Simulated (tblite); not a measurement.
# C3H9BCl− (SMILES [BH3-]C(C)(C)Cl): IPEA1-xTB (ALPB furane, electronic temperature 1000 K)

Aim: the vertical singlet–triplet gap of C3H9BCl− at IPEA1-xTB (ALPB furane, electronic temperature 1000 K), from 2 runs. Input form: a Python script.

The results are computed with tblite 0.8.0.

8 further runs of the same task are left out: 8 set aside as unsound or not needed.

### Step 1. The structure to begin with

The species is C3H9BCl− (14 atoms), meant as a singlet with charge -1. As SMILES, `[BH3-]C(C)(C)Cl`. The coordinates come from a GFN2-xTB relaxation.

Bond lengths: B1–C2 1.659 Å, C2–C3 1.521 Å, C2–C4 1.521 Å, C2–Cl5 1.819 Å, B1–H6 1.221 Å, B1–H7 1.214 Å, B1–H8 1.214 Å, C3–H9 1.089 Å, C3–H10 1.097 Å, C3–H11 1.090 Å, C4–H12 1.097 Å, C4–H13 1.090 Å, C4–H14 1.089 Å. Some angles: B1–C2–C3 113.1°, B1–C2–C4 113.1°, B1–C2–Cl5 110.4°, C3–C2–C4 109.8°, C3–C2–Cl5 104.9°, C4–C2–Cl5 104.9°, C2–B1–H6 106.5°, C2–B1–H7 109.9°, C2–B1–H8 109.9°, C2–C3–H9 110.3°.

### Step 2. The charge distribution at IPEA1-xTB (ALPB furane, electronic temperature 1000 K)

run.py reads:

```python
import json
import numpy as np
from tblite.interface import Calculator

symbols = ["B", "C", "C", "C", "Cl", "H", "H", "H", "H", "H", "H", "H", "H", "H"]
numbers = np.array([5, 6, 6, 6, 17, 1, 1, 1, 1, 1, 1, 1, 1, 1])
positions = np.array([  # bohr
    [-2.527830, 1.578639, -0.166315],
    [0.310142, 0.282911, -0.482901],
    [1.985195, 0.656188, 1.821942],
    [0.208191, -2.505286, -1.170969],
    [2.024123, 1.766289, -3.067498],
    [-3.552666, 0.491461, 1.590866],
    [-2.316577, 3.812863, 0.310388],
    [-3.740278, 1.277474, -2.089357],
    [2.206331, 2.661452, 2.225304],
    [3.863866, -0.183266, 1.576958],
    [1.069812, -0.225879, 3.442571],
    [2.094157, -3.330321, -1.408299],
    [-0.773767, -3.512717, 0.333008],
    [-0.850698, -2.769828, -2.915658],
])

calc = Calculator("IPEA1-xTB", numbers, positions, charge=-1, uhf=0)
calc.set("temperature", 1000 * 3.166811563e-6)
calc.set("accuracy", 0.1)
calc.set("max-iter", 80)
calc.add("spin-polarization", 1.0)
calc.add("alpb-solvation", "furane")
calc.add("bond-orders")
calc.add("molecular-multipoles")
result = calc.singlepoint()

thr = 0.1
print(f"Energy: {result.get('energy') * 27.211386:.8f} eV")
eps = np.atleast_2d(result.get("orbital-energies")) * 27.211386
occ = np.atleast_2d(result.get("orbital-occupations"))
filled = occ.sum(axis=0) if eps.shape[0] == 1 else occ[0]
homo = np.nonzero(filled > 0.5)[0].max()
print("  MO   occupation   energy/eV")
for i in range(max(0, homo - 4), min(eps.shape[1], homo + 5)):
    print(f"{i + 1:4d} {filled[i]:10.4f} {eps[0, i]:12.4f}")
mu = result.get("dipole") * 2.541746
print(f"Dipole moment: {np.linalg.norm(mu):.4f} D, components " + " ".join(f"{c:.4f}" for c in mu))
q = result.get("charges")
print("atom     charge    atomic energy/Eh")
for i, (s, e) in enumerate(zip(symbols, result.get("energies"))):
    print(f"{s:<2}{i + 1:<3} {q[i]:9.4f} {e:14.6f}")
bo = result.get("bond-orders")
bo = bo[..., 0] if bo.ndim == 3 else bo
print("Bond orders above {}:".format(thr))
for i in range(len(symbols)):
    for k in range(i):
        if bo[i, k] > thr:
            print(f"  {symbols[k]}{k + 1}-{symbols[i]}{i + 1}  {bo[i, k]:.3f}")
print("traceless quadrupole (xx xy yy xz yz zz, e bohr^2):", np.round(result.get("quadrupole"), 4))
out = {k: np.asarray(result.get(k)).tolist() for k in ("energy", "gradient", "charges", "dipole", "orbital-energies", "orbital-occupations", "bond-orders", "energies", "quadrupole")}
out.update(symbols=symbols, positions=(positions * 0.529177210903).tolist())
json.dump(out, open("results.json", "w"))
```

On the command line:

```sh
$ python run.py
```

What it wrote:

```text
------------------------------------------------------------
  cycle        total energy    energy error   density error
------------------------------------------------------------
      1     -18.62934120048  -1.8865217E+01   3.4991280E-01
      2     -18.66572098796  -3.6379787E-02   2.1854739E-01
      3     -18.48274273480   1.8297825E-01   1.0854259E-01
      4     -18.69342093878  -2.1067820E-01   1.5093473E-02
      5     -18.69542401563  -2.0030769E-03   2.2328732E-03
      6     -18.69548809560  -6.4079969E-05   7.9045662E-04
      7     -18.69549010922  -2.0136197E-06   9.7683330E-05
      8     -18.69549010982  -6.0285288E-10   5.5010262E-05
      9     -18.69549013528  -2.5455769E-08   4.4080126E-06
     10     -18.69549013531  -3.4660275E-11   8.8163096E-07
------------------------------------------------------------

 total:                                   0.018 sec
Energy: -508.73019853 eV
  MO   occupation   energy/eV
  12     1.0000     -12.6192
  13     1.0000     -12.2923
  14     1.0000     -12.1399
  15     1.0000     -11.9272
  16     1.0000     -11.3179
  17     0.0000      -4.8986
  18     0.0000      -4.3012
  19     0.0000      -3.0622
  20     0.0000      -2.7301
Dipole moment: 7.6584 D, components 4.0041 -5.5329 3.4650
atom     charge    atomic energy/Eh
B 1     -0.3212      -1.821627
C 2      0.0653      -2.402881
C 3     -0.0467      -2.427629
C 4     -0.0467      -2.427621
Cl5     -0.3093      -4.468209
H 6     -0.1330      -0.586334
H 7     -0.1346      -0.589599
H 8     -0.1346      -0.589589
H 9      0.0063      -0.567206
H 10     0.0113      -0.561744
H 11     0.0127      -0.562052
H 12     0.0113      -0.561762
H 13     0.0127      -0.562059
H 14     0.0063      -0.567177
Bond orders above 0.1:
  B1-C4  0.970
  C2-Cl5  0.995
  C2-H6  0.997
traceless quadrupole (xx xy yy xz yz zz, e bohr^2): [-4.1118  6.9581  2.4471  7.0967  7.4775  1.6647]
```

It took 0.26 s on 1 thread of Arm Neoverse N1, shared host.

Atomic charges (e):

| atom | Mulliken |
| --- | --- |
| B1 | -0.321 |
| C2 | +0.065 |
| C3 | -0.047 |
| C4 | -0.047 |
| Cl5 | -0.309 |
| H6 | -0.133 |
| H7 | -0.135 |
| H8 | -0.135 |
| H9 | +0.006 |
| H10 | +0.011 |
| H11 | +0.013 |
| H12 | +0.011 |
| H13 | +0.013 |
| H14 | +0.006 |

### Step 3. The triplet at the same level

xtb_job.py reads:

```python
# IPEA1-xTB single point with population analysis
import json
import numpy as np
from tblite.interface import Calculator

symbols = ["B", "C", "C", "C", "Cl", "H", "H", "H", "H", "H", "H", "H", "H", "H"]
numbers = np.array([5, 6, 6, 6, 17, 1, 1, 1, 1, 1, 1, 1, 1, 1])
positions = np.array([  # bohr
    [-2.527830, 1.578639, -0.166315],
    [0.310142, 0.282911, -0.482901],
    [1.985195, 0.656188, 1.821942],
    [0.208191, -2.505286, -1.170969],
    [2.024123, 1.766289, -3.067498],
    [-3.552666, 0.491461, 1.590866],
    [-2.316577, 3.812863, 0.310388],
    [-3.740278, 1.277474, -2.089357],
    [2.206331, 2.661452, 2.225304],
    [3.863866, -0.183266, 1.576958],
    [1.069812, -0.225879, 3.442571],
    [2.094157, -3.330321, -1.408299],
    [-0.773767, -3.512717, 0.333008],
    [-0.850698, -2.769828, -2.915658],
])

calculator = Calculator("IPEA1-xTB", numbers, positions, charge=-1, uhf=2)
calculator.set("max-iter", 80)
calculator.set("accuracy", 0.1)
calculator.set("temperature", 1000 * 3.166811563e-6)  # kelvin to hartree
calculator.add("spin-polarization", 1.0)
calculator.add("alpb-solvation", "furane")
calculator.add("bond-orders")
calculator.add("molecular-multipoles")
res = calculator.singlepoint()

thr = 0.1
print(f"Total energy: {res.get('energy') * 627.5095:.8f} kcal/mol")
eps = np.atleast_2d(res.get("orbital-energies")) * 27.211386
occ = np.atleast_2d(res.get("orbital-occupations"))
filled = occ.sum(axis=0) if eps.shape[0] == 1 else occ[0]
homo = np.nonzero(filled > 0.5)[0].max()
print("  MO   occupation   energy/eV")
for i in range(max(0, homo - 4), min(eps.shape[1], homo + 5)):
    print(f"{i + 1:4d} {filled[i]:10.4f} {eps[0, i]:12.4f}")
mu = res.get("dipole") * 2.541746
print(f"Dipole moment: {np.linalg.norm(mu):.4f} D, components " + " ".join(f"{c:.4f}" for c in mu))
q = res.get("charges")
print("atom     charge    atomic energy/Eh")
for i, (s, e) in enumerate(zip(symbols, res.get("energies"))):
    print(f"{s:<2}{i + 1:<3} {q[i]:9.4f} {e:14.6f}")
bo = res.get("bond-orders")
bo = bo[..., 0] if bo.ndim == 3 else bo
print("Bond orders above {}:".format(thr))
for i in range(len(symbols)):
    for k in range(i):
        if bo[i, k] > thr:
            print(f"  {symbols[k]}{k + 1}-{symbols[i]}{i + 1}  {bo[i, k]:.3f}")
print("traceless quadrupole (xx xy yy xz yz zz, e bohr^2):", np.round(res.get("quadrupole"), 4))
out = {k: np.asarray(res.get(k)).tolist() for k in ("energy", "gradient", "charges", "dipole", "orbital-energies", "orbital-occupations", "bond-orders", "energies", "quadrupole")}
out.update(symbols=symbols, positions=(positions * 0.529177210903).tolist())
json.dump(out, open("results.json", "w"))
```

On the command line:

```sh
$ python xtb_job.py
```

What it wrote:

```text
------------------------------------------------------------
  cycle        total energy    energy error   density error
------------------------------------------------------------
      1     -18.18459705084  -1.8420473E+01   3.4169685E-01
      2     -18.10084235849   8.3754692E-02   3.1176704E-01
      3     -18.26745411911  -1.6661176E-01   1.7835726E-01
      4     -18.35401357355  -8.6559454E-02   8.7819221E-02
      5     -18.45949886644  -1.0548529E-01   1.9775743E-02
      6     -18.45850735358   9.9151287E-04   1.9305892E-02
      7     -18.45970596927  -1.1986157E-03   1.2288596E-02
      8     -18.46056260108  -8.5663181E-04   1.8498509E-03
      9     -18.46057278061  -1.0179526E-05   1.0339350E-03
     10     -18.46057688415  -4.1035472E-06   3.4532403E-04
     11     -18.46057696391  -7.9758667E-08   1.7600640E-04
     12     -18.46057708922  -1.2530473E-07   4.6760411E-05
     13     -18.46057710614  -1.6921991E-08   3.9475133E-05
     14     -18.46057711036  -4.2192632E-09   1.3464742E-05
     15     -18.46057711121  -8.5629637E-10   5.2065016E-06
     16     -18.46057711134  -1.2204282E-10   1.1216690E-06
------------------------------------------------------------

 total:                                   0.025 sec
Total energy: -11584.18751285 kcal/mol
  MO   occupation   energy/eV
  13     1.0000     -12.5578
  14     1.0000     -12.4625
  15     1.0000     -12.0475
  16     1.0000     -11.5608
  17     0.9461      -4.8306
  18     0.0539      -4.3368
  19     0.0000      -3.2592
  20     0.0000      -2.9526
  21     0.0000      -0.8250
Dipole moment: 3.8063 D, components 2.0152 -2.7445 1.7013
atom     charge    atomic energy/Eh
B 1     -0.2498      -1.792500
C 2      0.0696      -2.363723
C 3     -0.0338      -2.416597
C 4     -0.0338      -2.416607
Cl5     -0.1676      -4.327287
H 6     -0.1239      -0.578223
H 7     -0.1121      -0.583143
H 8     -0.1120      -0.583125
H 9     -0.0280      -0.569757
H 10    -0.0387      -0.562618
H 11    -0.0515      -0.567301
H 12    -0.0387      -0.562658
H 13    -0.0516      -0.567320
H 14    -0.0280      -0.569719
Bond orders above 0.1:
  B1-C4  0.969
  C2-Cl5  0.986
  C2-H6  0.992
traceless quadrupole (xx xy yy xz yz zz, e bohr^2): [-2.3846  6.5114  1.2908  3.8266  6.5752  1.0938]
```

Run time: 0.26 s. Hardware: 1 thread of Arm Neoverse N1, shared host.

Atomic charges (e):

| atom | Mulliken |
| --- | --- |
| B1 | -0.250 |
| C2 | +0.070 |
| C3 | -0.034 |
| C4 | -0.034 |
| Cl5 | -0.168 |
| H6 | -0.124 |
| H7 | -0.112 |
| H8 | -0.112 |
| H9 | -0.028 |
| H10 | -0.039 |
| H11 | -0.052 |
| H12 | -0.039 |
| H13 | -0.052 |
| H14 | -0.028 |

### Step 4. What came out

At IPEA1-xTB (ALPB furane, electronic temperature 1000 K):

| quantity | value |
| --- | --- |
| singlet: total energy | -18.69549 Eh |
| singlet: HOMO energy | -11.32 eV |
| singlet: LUMO energy | -4.90 eV |
| singlet: HOMO–LUMO gap | 6.42 eV |
| singlet: largest force on an atom | 0.418 eV/Å |
| triplet: total energy | -18.46058 Eh |
| triplet: HOMO energy (as the program lists it) | -4.83 eV |
| triplet: LUMO energy (as the program lists it) | -4.34 eV |
| triplet: largest force on an atom | 2.359 eV/Å |
| vertical energy of the triplet above the singlet | 6.392 eV |

In words: At this shape the triplet lies 6.39 eV (147 kcal/mol) above the singlet. For an anion a state so high probably lies above electron detachment. The largest force (singlet) is 0.42 eV/Å: the shape isn't a stationary point for this species at this level. Mulliken charges (singlet) run from -0.32 on B1 to +0.07 on C2. Mulliken charges (triplet) run from -0.25 on B1 to +0.07 on C2.
